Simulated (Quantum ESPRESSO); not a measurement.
# NaTb2Sc2FeO9 (P4/mmm) in Quantum ESPRESSO: reference runs

How does NaTb2Sc2FeO9 come out in PBE? The cell is run as given.

Everything below comes from runs of Quantum ESPRESSO 7.5. Logs are shortened: lines on timing, memory, paths and dates and some standing lists are left out, and cuts for length are marked.

### 1 Starting point

The structure is tetragonal, space group P4/mmm (No. 123). The conventional cell has a = 3.860 Å, b = 3.860 Å, c = 12.406 Å, α = 90.00°, β = 90.00°, γ = 90.00°. Na (site symmetry 4/mmm) is surrounded by 4 O at 2.73 Å. Tb (site symmetry 4mm) is surrounded by 4 O at 2.36 Å. Around Sc (site symmetry 4mm) lie 5 O at 2.02 to 2.03 Å. Fe (site symmetry 4/mmm) has 6 O at 1.77 to 1.93 Å as nearest neighbours. O (site symmetry mmm) is surrounded by 2 Fe at 1.93 Å. Around O (site symmetry 4mm) lie 1 Fe at 1.77 Å. O (site symmetry 2mm) has 2 Sc at 2.03 Å as nearest neighbours. Around O (site symmetry 4/mmm) lie 2 Sc at 2.02 Å.

The cell was built by a generator and needn't be a form met in nature.

### 2 Single point, PBE, collinear spin, ferromagnetic start

Contents of pw.in:

```
&CONTROL
  calculation = 'scf'
  prefix = 'pwscf'
  outdir = './tmp'
  pseudo_dir = './pseudo'
  tprnfor = .true.
  tstress = .true.
  disk_io = 'low'
/
&SYSTEM
  ibrav = 0
  celldm(1) = 8
  nat = 15
  ntyp = 5
  ecutwfc = 64
  ecutrho = 782
  nbnd = 91
  occupations = 'smearing'
  smearing = 'fd'
  degauss = 0.00367493
  nspin = 2
  starting_magnetization(1) = 0
  starting_magnetization(2) = 0.3158
  starting_magnetization(3) = 0
  starting_magnetization(4) = 0.1875
  starting_magnetization(5) = 0
/
&ELECTRONS
  conv_thr = 3d-09
  electron_maxstep = 120
  mixing_beta = 0.3
/
ATOMIC_SPECIES
Na    22.9898 na_pbe_v1.5.uspp.F.UPF
Tb   158.9254 Tb.paw.z_19.atompaw.wentzcovitch.v1.2.upf
Sc    44.9559 Sc_ONCV_PBE-1.0.oncvpsp.upf
Fe    55.8450 Fe.pbe-spn-kjpaw_psl.0.2.1.UPF
O     15.9990 O.pbe-n-kjpaw_psl.0.1.UPF
CELL_PARAMETERS alat
  0.9118566333886   0.0000000000000   0.0000000000000
  0.0000000000000   0.9118566333886   0.0000000000000
  0.0000000000000   0.0000000000000   2.9305022363940
ATOMIC_POSITIONS crystal
Na     0.0000000000    0.0000000000    0.5000000000
Tb     0.0000000000    0.0000000000    0.8210200000
Tb     0.0000000000    0.0000000000    0.1789800000
Sc     0.5000000000    0.5000000000    0.3374900000
Sc     0.5000000000    0.5000000000    0.6625100000
Fe     0.5000000000    0.5000000000    0.0000000000
O      0.0000000000    0.5000000000    0.0000000000
O      0.5000000000    0.5000000000    0.8576700000
O      0.5000000000    0.5000000000    0.1423300000
O      0.5000000000    0.0000000000    0.0000000000
O      0.0000000000    0.5000000000    0.2879000000
O      0.0000000000    0.5000000000    0.7121000000
O      0.5000000000    0.5000000000    0.5000000000
O      0.5000000000    0.0000000000    0.2879000000
O      0.5000000000    0.0000000000    0.7121000000
K_POINTS automatic
7 7 3 0 0 0
```

Contents of pp_density.in:

```
&INPUTPP
  prefix = 'pwscf'
  outdir = './tmp'
  filplot = 'density.dat'
  plot_num = 0
/
&PLOT
  nfile = 1
  filepp(1) = 'density.dat'
  iflag = 3
  output_format = 6
  fileout = 'density.cube'
/
```

Contents of pp_potential.in:

```
&INPUTPP
  prefix = 'pwscf'
  outdir = './tmp'
  filplot = 'potential.dat'
  plot_num = 11
/
&PLOT
  nfile = 1
  filepp(1) = 'potential.dat'
  iflag = 3
  output_format = 6
  fileout = 'potential.cube'
/
```

Contents of pp_spin.in:

```
&INPUTPP
  prefix = 'pwscf'
  outdir = './tmp'
  filplot = 'spin.dat'
  plot_num = 6
/
&PLOT
  nfile = 1
  filepp(1) = 'spin.dat'
  iflag = 3
  output_format = 6
  fileout = 'spin.cube'
/
```

Potentials or basis: SSSP 1.3 efficiency PBE.

The run is started by

```bash
OMP_NUM_THREADS=1 mpirun -n 8 pw.x -nk 2 -in pw.in > pw.out
OMP_NUM_THREADS=1 mpirun -n 1 pp.x -in pp_density.in > pp_density.out
OMP_NUM_THREADS=1 mpirun -n 1 pp.x -in pp_potential.in > pp_potential.out
OMP_NUM_THREADS=1 mpirun -n 1 pp.x -in pp_spin.in > pp_spin.out
```

pw.out:

```text
This program is part of the open-source Quantum ESPRESSO suite
     for quantum simulation of materials; please cite
         "P. Giannozzi et al., J. Phys.:Condens. Matter 21 395502 (2009);
         "P. Giannozzi et al., J. Phys.:Condens. Matter 29 465901 (2017);
         "P. Giannozzi et al., J. Chem. Phys. 152 154105 (2020);
     in publications or presentations arising from this work. More details at

     file Tb.paw.z_19.atompaw.wentzcovitch.v1.2.upf: wavefunction(s)  6S 0P 5D 0D 4F 0F renormalized
     file Fe.pbe-spn-kjpaw_psl.0.2.1.UPF: wavefunction(s)  3D renormalized
     file O.pbe-n-kjpaw_psl.0.1.UPF: wavefunction(s)  2P renormalized
     Message from routine setup:
     using ibrav=0 with symmetry is DISCOURAGED, use correct ibrav instead

     K-points division:     npool     =       2
     Subspace diagonalization in iterative solution of the eigenvalue problem:
     a serial algorithm will be used

     --------------------
     sticks:   dense  smooth     PW     G-vecs:    dense   smooth      PW
     Min         828     271     75               115194    21629    3256
     Max         829     272     78               115201    21644    3260
     Sum        3313    1085    305               460793    86531   13031

     Using Slab Decomposition

     bravais-lattice index     =            0
     lattice parameter (alat)  =       8.0000  a.u.
     unit-cell volume          =    1247.5706 (a.u.)^3
     number of atoms/cell      =           15
     number of atomic types    =            5
     number of electrons       =       139.00
     number of Kohn-Sham states=           91
     kinetic-energy cutoff     =      64.0000  Ry
     charge density cutoff     =     782.0000  Ry
     scf convergence threshold =      3.0E-09
     mixing beta               =       0.3000
     number of iterations used =            8  plain     mixing
     Exchange-correlation= SLA  PW   PBX  PBC
                           (   1   4   3   4   0   0   0)

     celldm(1)=   8.000000  celldm(2)=   0.000000  celldm(3)=   0.000000
     celldm(4)=   0.000000  celldm(5)=   0.000000  celldm(6)=   0.000000

     crystal axes: (cart. coord. in units of alat)
               a(1) = (   0.911857   0.000000   0.000000 )
               a(2) = (   0.000000   0.911857   0.000000 )
               a(3) = (   0.000000   0.000000   2.930502 )

     reciprocal axes: (cart. coord. in units 2 pi/alat)
               b(1) = (  1.096664  0.000000  0.000000 )
               b(2) = (  0.000000  1.096664  0.000000 )
               b(3) = (  0.000000  0.000000  0.341238 )

     PseudoPot. # 1 for Na read from file:
     na_pbe_v1.5.uspp.F.UPF
     Pseudo is Ultrasoft, Zval =  9.0
     Generated by new atomic code, or converted to UPF format
     Using radial grid of  819 points,  5 beta functions with:
                l(1) =   0
                l(2) =   0
                l(3) =   1
                l(4) =   1
                l(5) =   2
     Q(r) pseudized with  8 coefficients,  rinner =    1.250   1.250   1.250
                                                       1.250   1.250

     PseudoPot. # 2 for Tb read from file:
     Tb.paw.z_19.atompaw.wentzcovitch.v1.2.upf
     Pseudo is Projector augmented-wave + core cor, Zval = 19.0
     Generated using ATOMPAW code
     Shape of augmentation charge: BESSEL
     Using radial grid of 1111 points,  8 beta functions with:
                l(1) =   0
                l(2) =   0
                l(3) =   1
                l(4) =   1
                l(5) =   2
                l(6) =   2
                l(7) =   3
                l(8) =   3
     Q(r) pseudized with 0 coefficients

     PseudoPot. # 3 for Sc read from file:
     Sc_ONCV_PBE-1.0.oncvpsp.upf
     Pseudo is Norm-conserving, Zval = 11.0
     Generated using ONCVPSP code by D. R. Hamann
     Using radial grid of 1662 points,  6 beta functions with:
                l(1) =   0
                l(2) =   0
[... 93 lines left out ...]

     Check: negative core charge=   -0.000004
     Generating pointlists ...
     new r_m :   0.2660 (alat units)  2.1278 (a.u.) for type    1
     new r_m :   0.2296 (alat units)  1.8366 (a.u.) for type    2
     new r_m :   0.1964 (alat units)  1.5716 (a.u.) for type    3
     new r_m :   0.1721 (alat units)  1.3764 (a.u.) for type    4
     new r_m :   0.1721 (alat units)  1.3764 (a.u.) for type    5

     Initial potential from superposition of free atoms

     starting charge     138.9791, renormalised to     139.0000
     Starting wfcs are  138 randomized atomic wfcs
     Checking if some PAW data can be deallocated...

     Self-consistent Calculation

     iteration #  1     ecut=    64.00 Ry     beta= 0.30
     Davidson diagonalization with overlap
     ethr =  1.00E-02,  avg # of iterations =  2.0

     negative rho (up, down):  0.000E+00 2.556E-05
[... 208 lines left out ...]
     total magnetization       =    15.58 Bohr mag/cell
     absolute magnetization    =    15.69 Bohr mag/cell

     iteration # 19     ecut=    64.00 Ry     beta= 0.30
     Davidson diagonalization with overlap
     c_bands:  1 eigenvalues not converged
     ethr =  6.88E-06,  avg # of iterations =  6.8

     negative rho (up, down):  0.000E+00 6.377E-05

     total energy              =   -2442.51978571 Ry
     estimated scf accuracy    <       0.02302160 Ry
[... 160 lines left out ...]
     iteration # 33     ecut=    64.00 Ry     beta= 0.30
     Davidson diagonalization with overlap
     ethr =  1.20E-11,  avg # of iterations =  2.1

     negative rho (up, down):  0.000E+00 7.421E-05

     Magnetic moment per site  (integrated on atomic sphere of radius R)
     atom   1 (R=0.266)  charge=  8.0624  magn= -0.0000
     atom   2 (R=0.230)  charge= 15.0133  magn=  5.9661
     atom   3 (R=0.230)  charge= 15.0133  magn=  5.9661
     atom   4 (R=0.196)  charge=  7.7270  magn= -0.0005
     atom   5 (R=0.196)  charge=  7.7270  magn= -0.0005
     atom   6 (R=0.172)  charge= 12.3903  magn=  2.3424
     atom   7 (R=0.172)  charge=  4.8270  magn=  0.1128
     atom   8 (R=0.172)  charge=  4.8666  magn=  0.1721
     atom   9 (R=0.172)  charge=  4.8666  magn=  0.1721
     atom  10 (R=0.172)  charge=  4.8270  magn=  0.1128
     atom  11 (R=0.172)  charge=  4.9342  magn=  0.0398
     atom  12 (R=0.172)  charge=  4.9342  magn=  0.0398
     atom  13 (R=0.172)  charge=  4.8678  magn=  0.0016
     atom  14 (R=0.172)  charge=  4.9342  magn=  0.0398
     atom  15 (R=0.172)  charge=  4.9342  magn=  0.0398

     End of self-consistent calculation

 ------ SPIN UP ------------

          k = 0.0000 0.0000 0.0000 ( 10807 PWs)   bands (ev):

   -79.8434 -45.8527 -45.7927 -45.7927 -41.6604 -37.3770 -37.3754 -35.6898
   -35.6893 -16.2565 -16.1573 -16.1383 -16.1383 -16.1356 -16.1356 -13.6260
   -13.5457 -13.5457 -12.3375 -12.2882 -11.9830 -11.9830 -11.9809 -11.9809
    -8.2482  -7.4248  -7.1322  -6.8307  -6.8239  -6.6549  -6.5952  -6.4784
    -6.1641   4.5649   5.3906   5.3906   5.4642   5.4841   5.4841   5.6655
     5.6655   5.6874   5.6874   5.7027   5.7564   5.7710   5.9284   5.9284
     5.9352   5.9352   6.1401   6.3942   6.3942   6.4676   6.4676   6.5828
     6.6066   6.7887   6.8504   6.9261   6.9302   7.0953   7.3185   8.0176
     8.0176   8.2597   8.4805   8.4805   8.5138   8.5138   8.6074   8.8516
     8.8516   9.1733   9.3398   9.3398   9.6618   9.6618  11.0713  12.9983
    13.7797  13.8013  14.0668  14.7902  15.0095  15.4217  15.4217  15.6399
    15.6915  15.7092  15.7295
[... 273 lines left out ...]
   -79.8434 -45.8525 -45.7943 -45.7943 -41.6597 -37.3663 -37.3647 -35.6750
   -35.6746 -16.3601 -16.3578 -16.3564 -16.3546 -16.2109 -16.1121 -13.6231
   -13.5572 -13.5569 -12.2920 -12.2818 -12.2814 -12.2712 -12.1167 -12.0948
    -7.2989  -6.8127  -6.8057  -6.8025  -6.2540  -6.2319  -6.2261  -6.2124
    -6.1150   3.9733   4.2359   4.4983   4.5113   4.5632   4.6326   5.4239
     5.4957   5.5124   5.6600   5.6607   5.6649   5.6814   5.7312   5.7345
     5.7956   5.8022   5.8204   5.8236   5.8656   5.8793   6.2922   6.7268
     6.7333   6.7712   6.9046   6.9369   7.2675   7.2906   7.4402   7.4457
     7.8636   8.0783   8.2267   8.5181   8.5248   8.7707   8.8111   8.9166
     9.1060   9.1393   9.6764   9.7169   9.7884  12.8257  12.9053  14.4739
    14.4845  14.5757  15.0429  15.1266  15.3856  15.4365  15.4455  15.5642
    15.6228  15.7679  15.9226

 ------ SPIN DOWN ----------

          k = 0.0000 0.0000 0.0000 ( 10807 PWs)   bands (ev):

   -76.7168 -42.9644 -42.6773 -42.6773 -41.6605 -37.3770 -37.3754 -33.0289
   -33.0282 -16.2546 -16.1553 -16.1384 -16.1384 -16.1358 -16.1358 -13.6259
   -13.5458 -13.5458 -10.6746 -10.5939 -10.0836 -10.0836 -10.0807 -10.0807
    -8.0109  -7.1341  -6.7979  -6.7489  -6.7453  -6.4097  -6.2958  -6.1420
    -6.1379   5.0559   5.9183   5.9183   5.9377   6.3959   6.3959   6.3980
     6.3980   6.9482   7.0206   7.0916   7.1272   7.1314   7.1314   7.3774
     7.9806   7.9806   8.4537   8.4537   8.6369   8.7058   8.7058   9.1155
     9.1155   9.2643   9.5680   9.5680   9.6900  10.1646  10.1924  10.4927
    10.5479  10.5984  10.5984  10.6285  10.6285  10.6512  10.8522  10.8522
    10.8917  11.0323  11.0826  11.0826  11.5444  11.5444  12.3860  13.0744
    13.9197  13.9418  14.7447  15.4349  15.4349  15.5557  15.6224  15.8454
    16.2484  16.3184  16.3184
[... 273 lines left out ...]
   -76.7168 -42.9641 -42.6796 -42.6796 -41.6597 -37.3667 -37.3651 -33.0089
   -33.0083 -16.3549 -16.3528 -16.3512 -16.3496 -16.2113 -16.1124 -13.6231
   -13.5572 -13.5569 -10.5744 -10.5560 -10.5533 -10.5350 -10.2581 -10.2265
    -6.9699  -6.5897  -6.5794  -6.4774  -6.1277  -5.9936  -5.9907  -5.9723
    -5.9633   4.3209   4.9111   5.2351   5.2587   5.3903   5.6938   5.7115
     5.9337   5.9896   6.6206   6.8086   6.9604   7.0062   7.3224   7.4097
     7.4601   7.5598   7.9447   8.1855   8.3897   8.5716   8.5812   8.7116
     8.7146   9.8555   9.8943  10.0369  10.2530  10.2542  10.4516  10.4617
    10.5575  10.5581  10.5698  10.5715  10.8925  10.9113  11.0091  11.0121
    11.1512  11.1839  11.3923  11.5113  11.5478  13.9145  14.3338  14.5039
    14.5115  14.6729  15.3846  15.4420  15.4704  15.6529  15.8603  16.1033
    16.2994  16.4109  16.5413

     the Fermi energy is    10.3141 ev

!    total energy              =   -2442.52294277 Ry
     estimated scf accuracy    <          2.2E-09 Ry
     smearing contrib. (-TS)   =      -0.00549662 Ry
     internal energy E=F+TS    =   -2442.51744614 Ry

     The total energy is F=E-TS. E is the sum of the following terms:
     one-electron contribution =    -781.01649034 Ry
     hartree contribution      =     470.67089839 Ry
     xc contribution           =    -192.06748753 Ry
     ewald contribution        =    -830.70730004 Ry
     one-center paw contrib.   =   -1109.39706662 Ry

     total magnetization       =    15.69 Bohr mag/cell
     absolute magnetization    =    15.83 Bohr mag/cell

     convergence has been achieved in  33 iterations

     negative rho (up, down):  0.000E+00 7.421E-05

     Forces acting on atoms (cartesian axes, Ry/au):

     atom    1 type  1   force =     0.00000000    0.00000000    0.00000000
     atom    2 type  2   force =     0.00000000    0.00000000    0.03086130
     atom    3 type  2   force =     0.00000000    0.00000000   -0.03086130
     atom    4 type  3   force =     0.00000000    0.00000000   -0.00530577
     atom    5 type  3   force =     0.00000000    0.00000000    0.00530577
     atom    6 type  4   force =     0.00000000    0.00000000    0.00000000
     atom    7 type  5   force =     0.00000000    0.00000000    0.00000000
     atom    8 type  5   force =     0.00000000    0.00000000   -0.02429880
     atom    9 type  5   force =     0.00000000    0.00000000    0.02429880
     atom   10 type  5   force =     0.00000000    0.00000000    0.00000000
     atom   11 type  5   force =     0.00000000    0.00000000    0.00760648
     atom   12 type  5   force =     0.00000000    0.00000000   -0.00760648
     atom   13 type  5   force =     0.00000000    0.00000000    0.00000000
     atom   14 type  5   force =     0.00000000    0.00000000    0.00760648
     atom   15 type  5   force =     0.00000000    0.00000000   -0.00760648

     Total force =     0.058081     Total SCF correction =     0.000174

     Computing stress (Cartesian axis) and pressure

     negative rho (up, down):  0.000E+00 7.421E-05
          total   stress  (Ry/bohr**3)                   (kbar)     P=        2.03
   0.00000296   0.00000000   0.00000000            0.43        0.00        0.00
   0.00000000   0.00000296   0.00000000            0.00        0.43        0.00
   0.00000000   0.00000000   0.00003539            0.00        0.00        5.21

=------------------------------------------------------------------------------=
   JOB DONE.
=------------------------------------------------------------------------------=
```

Wall time 4.9 min (8 MPI ranks of AMD EPYC 9R45 (Zen 5), shared host); peak memory 6.1 GiB.

What came out:

```yaml
Free_energy: -33232.2176 eV
Pressure: 0.2 GPa
Largest_force: 0.793 eV/Å
Band_gap_on_the_k_mesh: none (metal or under the smearing width)
Net_moment: 15.69 μB per cell
Absolute_moment: 15.83 μB per cell
Site_moments: Na -0.00; Tb +5.97; Sc -0.00; Fe +2.34; O +0.11, +0.17, +0.04, +0.00 μB
Valence_electrons_inside_the_program's_atomic_spheres: Na 8.06; Tb 15.01; Sc 7.73; Fe 12.39; O 4.83, 4.87, 4.93
```

Forces in eV/Å, atoms in the order of the input:
```
Na   0.000  0.000  0.000
Tb   0.000  0.000  0.793
Tb   0.000  0.000 -0.793
Sc   0.000  0.000 -0.136
Sc   0.000  0.000  0.136
Fe   0.000  0.000  0.000
O    0.000  0.000  0.000
O    0.000  0.000 -0.625
O    0.000  0.000  0.625
O    0.000  0.000  0.000
O    0.000  0.000  0.196
O    0.000  0.000 -0.196
O    0.000  0.000  0.000
O    0.000  0.000  0.196
O    0.000  0.000 -0.196
```

Stress tensor (GPa, compression positive):
```
0.04 0.00 0.00
0.00 0.04 0.00
0.00 0.00 0.52
```

Levels at points of the mesh, in eV from the Fermi level:
Spin up:
| k point | band 75 | band 76 | band 77 | band 78 | band 79 | band 80 |
| --- | --- | --- | --- | --- | --- | --- |
| (0.00, 0.00, 0.00) | -0.97 | -0.97 | -0.65 | -0.65 | 0.76 | 2.68 |
Spin down:
| k point | band 60 | band 61 | band 62 | band 63 | band 64 | band 65 |
| --- | --- | --- | --- | --- | --- | --- |
| (0.00, 0.00, 0.00) | -0.75 | -0.62 | -0.15 | -0.12 | 0.18 | 0.23 |

Caveat: the magnetic or orbital state may not be the lowest; spin-orbit coupling is left out, which moves the levels of the heavy elements; a cell with one magnetic atom can't hold antiferromagnetic order, which such compounds often take; without U or exact exchange the f levels are misplaced, which can close gaps and shift moments and volumes. The state reached can hang on the start; a lower one may exist.
